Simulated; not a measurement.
# MgIn15P16: the cost of one run

Computed with an electronic-structure code (DFT PBE, scalar-relativistic, plane waves, PAW, unless a step's input says otherwise).

8 further runs of the same task are left out: 1 that didn't finish, 7 set aside as unsound or not needed.

**1. The starting structure**

The structure is cubic, space group F-43m (No. 216). Conventional cell: a = 5.960 Å, b = 5.960 Å, c = 5.960 Å, α = 90.00°, β = 90.00°, γ = 90.00°. Around In (site symmetry -43m) lie 4 P at 2.58 Å. P (site symmetry -43m) has 4 In at 2.58 Å as nearest neighbours.

As a file:

```
In P
1.0
     0.00000    2.97989    2.97989
     2.97989    0.00000    2.97989
     2.97989    2.97989    0.00000
In P
1 1
Cartesian
  0.0000 0.0000 0.0000
  4.4698 4.4698 4.4698
```

It goes back to an entry of the Materials Project.

It is the result of an earlier relaxation at this level (volume 26.46 Å³/atom; gap on the mesh: 0.44 eV).

The host's static dielectric tensor, from an earlier linear-response run, has a mean of 15.08.

The perfect supercell (rows 1 1 -3; -3 1 1; 1 1 1 in vectors of this cell) was computed beforehand with the same settings: E(σ→0) = -101664.1460 eV for 32 atoms, gap 2.12 eV on its own mesh.

**2. The defect cell**

The atom at (0.250, 0.000, 0.750) of the supercell is replaced. A small random displacement (spread 0.06 Å) lets the symmetry of the site break.

**3. Charge state 0**

The input, input.yaml:

```yaml
crystal:
  lattice:
    - [-5.9597880371, -5.9597880371, 5.9597880371]
    - [5.9597880371, -5.9597880371, -5.9597880371]
    - [5.9597880371, 5.9597880371, 5.9597880371]
  atoms:
    - { symbol: Mg, position: [0.2628739067, 0.0116335929, 0.7622738215], spin: 0.2 }
    - { symbol: In, position: [0.0, 0.0, 0.0] }
    - { symbol: In, position: [0.5, 0.75, 0.75] }
    - { symbol: In, position: [0.25, 0.75, 0.0] }
    - { symbol: In, position: [0.0, 0.75, 0.25] }
    - { symbol: In, position: [0.75, 0.0, 0.25] }
    - { symbol: In, position: [0.5, 0.0, 0.5] }
    - { symbol: In, position: [0.0, 0.25, 0.75] }
    - { symbol: In, position: [0.75, 0.5, 0.75] }
    - { symbol: In, position: [0.5, 0.5, 0.0] }
    - { symbol: In, position: [0.25, 0.5, 0.25] }
    - { symbol: In, position: [0.0, 0.5, 0.5] }
    - { symbol: In, position: [0.75, 0.75, 0.5] }
    - { symbol: In, position: [0.75, 0.25, 0.0] }
    - { symbol: In, position: [0.5, 0.25, 0.25] }
    - { symbol: In, position: [0.25, 0.25, 0.5] }
    - { symbol: P, position: [0.2465430606, 0.7506310027, 0.7459636746], spin: 0.2 }
    - { symbol: P, position: [0.0, 0.75, 1.0] }
    - { symbol: P, position: [0.5, 0.5, 0.75] }
    - { symbol: P, position: [0.25, 0.5, 1.0] }
    - { symbol: P, position: [0.0, 0.5, 0.25] }
    - { symbol: P, position: [0.75, 0.75, 0.25] }
    - { symbol: P, position: [0.5, 0.75, 0.5] }
    - { symbol: P, position: [-0.0115165044, -0.0123521766, 0.7337135635], spin: 0.2 }
    - { symbol: P, position: [0.75, 0.25, 0.75] }
    - { symbol: P, position: [0.5046504945, 0.2558110039, 1.0036012623], spin: 0.2 }
    - { symbol: P, position: [0.25, 0.25, 0.25] }
    - { symbol: P, position: [0.0, 0.25, 0.5] }
    - { symbol: P, position: [0.75, 0.5, 0.5] }
    - { symbol: P, position: [0.75, 0.0, 1.0] }
    - { symbol: P, position: [0.5, 0.0, 0.25] }
    - { symbol: P, position: [0.2553875066, 0.0174652637, 0.5168342047], spin: 0.2 }
  host:
    lattice:
      - [0.0, 2.9798940186, 2.9798940186]
      - [2.9798940186, 0.0, 2.9798940186]
      - [2.9798940186, 2.9798940186, 0.0]
    atoms:
      - { symbol: In, position: [0.0, 0.0, 0.0] }
      - { symbol: P, position: [0.75, 0.75, 0.75] }
basis:
  ecutwfc: 420
  xc_grid: 2
kpoints:
  mp_grid: { grid: [2, 2, 2], shift: [0.5, 0.5, 0.5] }
hamiltonian:
  xc: pbe
scf:
  occupations: { method: gaussian, width: 0.02 }
output:
  forces: true
  stress: false
  eigenvalues: true
  populations: true
  charged_corrections:
    defect_position: [0.25, 0.0, 0.75]
    epsilon: [[15.0787, 0.0, 0.0], [0.0, 15.0787, 0.0], [0.0, 0.0, 15.0787]]
  write_density: true
  write_potential: true
  elf: true
  volumetric_format: npy
magnetization:
  spin_polarized: true
relax:
  adjacent_minimum: "off"
  f_tol: 0.025
  max_steps: 45
```

On the command line:

```bash
$ dft run input.yaml --threads 4 --pin off --max-ram 8192MiB --backend cpu --events-out ev --progress --plain --runs-dir out
```

Q: Estimate wall time and peak memory on 4 threads of Intel Xeon at 2.10GHz (Emerald Rapids), shared host.

About 8 min, with a peak of 3.2 GiB.
